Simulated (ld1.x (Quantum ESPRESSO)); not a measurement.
# A TM potential for tellurium, from input to tests

Aim: build the potential from the settings below, then test how well it stands in for the atom: other configurations, scattering, ghost states and the plane-wave cutoff that it needs.

The numbers are computed with ld1.x (Quantum ESPRESSO) 7.5 (LDA (PZ), fully relativistic, spin-unpolarised reference atom).

### Step 1. The design

The settings as typed:

| Property | Result |
| --- | --- |
| element | tellurium (Te, Z = 52) |
| type | norm-conserving Troullier–Martins (Kleinman–Bylander form) |
| frozen core | [Kr] 4d10 |
| valence charge | 6 |
| reference configuration | 5s2 5p3 (charge +1) |
| partial waves | 5s (bound): rc 1.65 bohr; 5p (bound): rc 2.00 bohr |
| local potential | all-electron potential smoothed inside 1.45 bohr (lloc = -2) |
| core correction | not asked for |

The nodes and maxima of the atom's own shells, from an earlier all-electron run, set the scale for the radii.

All-electron outer shells of the reference configuration (LDA (PZ), scalar-relativistic, ld1.x):

```csv
shell,level (eV),outermost node (bohr),outermost maximum (bohr)
4d,-50.75,0.36,0.81
5s,-23.74,0.91,1.77
5p,-13.90,1.00,2.09
5d,-3.81,1.25,3.53
```

### Step 2. Generation

Input file Te.in:

```
 &input
   title='Te', zed=52., rel=2, dft='PZ', iswitch=3,
   config='[Kr] 4d10 5s2 5p3', rel_dist='average',
   nld=3, rlderiv=2.20, eminld=-4.0, emaxld=5.0, deld=0.02
 /
 &inputp
   pseudotype=2, tm=.true., lloc=-2, rcloc=1.45,
   nlcc=.false.,
   file_pseudopw='Te.UPF', file_wfcaegen='ae.wfc', file_wfcncgen='nc.wfc', file_beta='beta', file_chi='chi'
 /
2
5S  1  0   2.00   0.00  1.65  1.65  0.0
5P  2  1   3.00   0.00  2.00  2.00  0.0
 &test
   configts(1)='5s2 5p3'
 /
```

Command:

```console
$ ld1.x < Te.in > Te.out
```

What the program wrote to Te.out (without the banner and most projector matrices):

```text
     Program LD1 v.7.5
     --------------------------- All-electron run ----------------------------

     Te
     dirac relativistic calculation

     atomic number is 52.00
     dft =PZ   lsd =0 sic =0 latt =0  beta=0.20 tr2=1.0E-14
     Exchange-correlation= PZ
                           (   1   1   0   0   0   0   0)
     mesh =1245 r(mesh) =  99.36066 a.u. xmin = -7.00 dx = 0.01250
     1 Ry =  13.60569312 eV, c = 137.03599908

     n l j   nl                  e(Ry)          e(Ha)          e(eV)
     Spin orbit split results
     1 0 0.5 1S 1( 2.00)     -2321.1056     -1160.5528    -31580.2509
     2 0 0.5 2S 1( 2.00)      -356.4669      -178.2334     -4849.9786
     2 1 0.5 2P 1( 2.00)      -334.1964      -167.0982     -4546.9740
     2 1 1.5 2P 1( 4.00)      -314.0496      -157.0248     -4272.8622
     3 0 0.5 3S 1( 2.00)       -71.4402       -35.7201      -971.9929
     3 1 0.5 3P 1( 2.00)       -62.2685       -31.1342      -847.2061
     3 1 1.5 3P 1( 4.00)       -58.5148       -29.2574      -796.1338
     4 0 0.5 4S 1( 2.00)       -12.7100        -6.3550      -172.9285
     4 1 0.5 4P 1( 2.00)        -9.5535        -4.7768      -129.9820
     4 1 1.5 4P 1( 4.00)        -8.8328        -4.4164      -120.1768
     3 2 1.5 3D 1( 4.00)       -42.2745       -21.1372      -575.1732
     3 2 2.5 3D 1( 6.00)       -41.4886       -20.7443      -564.4813
     4 2 1.5 4D 1( 4.00)        -3.7916        -1.8958       -51.5869
     4 2 2.5 4D 1( 6.00)        -3.6828        -1.8414       -50.1076
     5 0 0.5 5S 1( 2.00)        -1.7432        -0.8716       -23.7180
     5 1 0.5 5P 1( 1.00)        -1.0698        -0.5349       -14.5551
     5 1 1.5 5P 1( 2.00)        -0.9994        -0.4997       -13.5969
     Averaged results
     1 0     1S 1( 2.00)     -2321.1056     -1160.5528    -31580.2509
     2 0     2S 1( 2.00)      -356.4669      -178.2334     -4849.9786
     2 1     2P 1( 6.00)      -320.7652      -160.3826     -4364.2328
     3 0     3S 1( 2.00)       -71.4402       -35.7201      -971.9929
     3 1     3P 1( 6.00)       -59.7660       -29.8830      -813.1579
     4 0     4S 1( 2.00)       -12.7100        -6.3550      -172.9285
     4 1     4P 1( 6.00)        -9.0731        -4.5365      -123.4452
     3 2     3D 1(10.00)       -41.8029       -20.9015      -568.7580
     4 2     4D 1(10.00)        -3.7263        -1.8632       -50.6993
     5 0     5S 1( 2.00)        -1.7432        -0.8716       -23.7180
     5 1     5P 1( 3.00)        -1.0228        -0.5114       -13.9163

     final scf error:  7.5E-15 reached in  30 iterations

     Etot =  -13581.602223 Ry,   -6790.801112 Ha, -184787.111968 eV

     Ekin =   14360.270432 Ry,    7180.135216 Ha,  195381.432664 eV
     Encl =  -32971.412654 Ry,  -16485.706327 Ha, -448598.922406 eV
     Eh   =    5369.696624 Ry,    2684.848312 Ha,   73058.444435 eV
     Exc  =    -340.156626 Ry,    -170.078313 Ha,   -4628.066661 eV

     normalization and overlap integrals

     s(1S/1S) =  1.000000  <r> =   0.0278  <r2> =    0.0010  r(max) =   0.0181
     s(2S/2S) =  1.000000  <r> =   0.1195  <r2> =    0.0169  r(max) =   0.1014
     s(2P/2P) =  1.000000  <r> =   0.1009  <r2> =    0.0125  r(max) =   0.0780
     s(2P/2P) =  1.000000  <r> =   0.1064  <r2> =    0.0138  r(max) =   0.0830
     s(3S/3S) =  1.000000  <r> =   0.3223  <r2> =    0.1189  r(max) =   0.2934
     s(3P/3P) =  1.000000  <r> =   0.3126  <r2> =    0.1136  r(max) =   0.2791
     s(3P/3P) =  1.000000  <r> =   0.3240  <r2> =    0.1218  r(max) =   0.2897
     s(4S/4S) =  1.000000  <r> =   0.7646  <r2> =    0.6615  r(max) =   0.7038
     s(4P/4P) =  1.000000  <r> =   0.8013  <r2> =    0.7332  r(max) =   0.7216
     s(4P/4P) =  1.000000  <r> =   0.8305  <r2> =    0.7874  r(max) =   0.7492
     s(3D/3D) =  1.000000  <r> =   0.2949  <r2> =    0.1031  r(max) =   0.2372
     s(3D/3D) =  1.000000  <r> =   0.2985  <r2> =    0.1055  r(max) =   0.2402
     s(4D/4D) =  1.000000  <r> =   0.9646  <r2> =    1.0942  r(max) =   0.8076
     s(4D/4D) =  1.000000  <r> =   0.9770  <r2> =    1.1226  r(max) =   0.8177
     s(5S/5S) =  1.000000  <r> =   2.0250  <r2> =    4.6345  r(max) =   1.7749
     s(5P/5P) =  1.000000  <r> =   2.4054  <r2> =    6.6013  r(max) =   2.0365
     s(5P/5P) =  1.000000  <r> =   2.5052  <r2> =    7.1567  r(max) =   2.1144

     ------------------------ End of All-electron run ------------------------

     --------------------- Generating NC pseudopotential ---------------------

      Generating local potential from pseudized AE potential:
      Matching radius rcloc =   1.4500
      Enforcing V''(0)=0 (lloc=-2)

      Local pseudo, rcloc= 1.453 Estimated cut-off energy=    15.16 Ry

     Fully relativistic calculation: |psi|^2

     Wfc 5S LC norm =  0.99989193 SC norm =  0.00010412 missing  0.00000395

     Wfc 5P LC norm =  0.99992417 SC norm =  0.00007536 missing  0.00000048

     Wfc 5P LC norm =  0.99992998 SC norm =  0.00006242 missing  0.00000760

      Wfc   5S  rcut= 1.647  Using Troullier-Martins method

      Wfc   5P  rcut= 2.011  Using Troullier-Martins method

      Wfc   5P  rcut= 2.011  Using Troullier-Martins method

     ------------------- End of pseudopotential generation -------------------

     [... the all-electron block is printed once more ...]


     Computing logarithmic derivative in   2.20897
     Computing logarithmic derivative in   2.20897
     Computing the partial wave expansion
     R is outside the sphere for l=    0 j= 0.50
     R is outside the sphere for l=    1 j= 0.50
     R is outside the sphere for l=    1 j= 1.50

     ---------------------- Testing the pseudopotential ----------------------

     Te
     dirac relativistic calculation

     atomic number is 52.00   valence charge is  6.00
     dft =PZ   lsd =0 sic =0 latt =0  beta=0.20 tr2=1.0E-14
     mesh =1245 r(mesh) =  99.36066 xmin = -7.00 dx = 0.01250

     n l  j  nl             e AE (Ry)       e PS (Ry)    De AE-PS (Ry)
     1 0 0.5 5S   1( 2.00)       -1.74324       -1.74324        0.00001
     2 1 0.5 5P   1( 1.00)       -1.06978       -1.06977       -0.00001
     2 1 1.5 5P   1( 2.00)       -0.99935       -0.99936        0.00000

     eps = 4.7E-15  iter =  6

     Etot =  -13581.602223 Ry,   -6790.801112 Ha, -184787.111968 eV
     Etotps =   -15.504171 Ry,      -7.752086 Ha,    -210.944993 eV

     Ekin =       4.218941 Ry,       2.109470 Ha,      57.401611 eV
     Encl =     -30.630900 Ry,     -15.315450 Ha,    -416.754622 eV
     Ehrt =       9.795738 Ry,       4.897869 Ha,     133.277806 eV
     Ecxc =      -2.787108 Ry,      -1.393554 Ha,     -37.920531 eV
     Epseu=       3.899158 Ry,       1.949579 Ha,      53.050742 eV

     ---------------------- End of pseudopotential test ----------------------
```

Wall time 1.9 s (1 thread, shared host). (Generation and the later configuration tests together.)

[end of part 1 of 2]
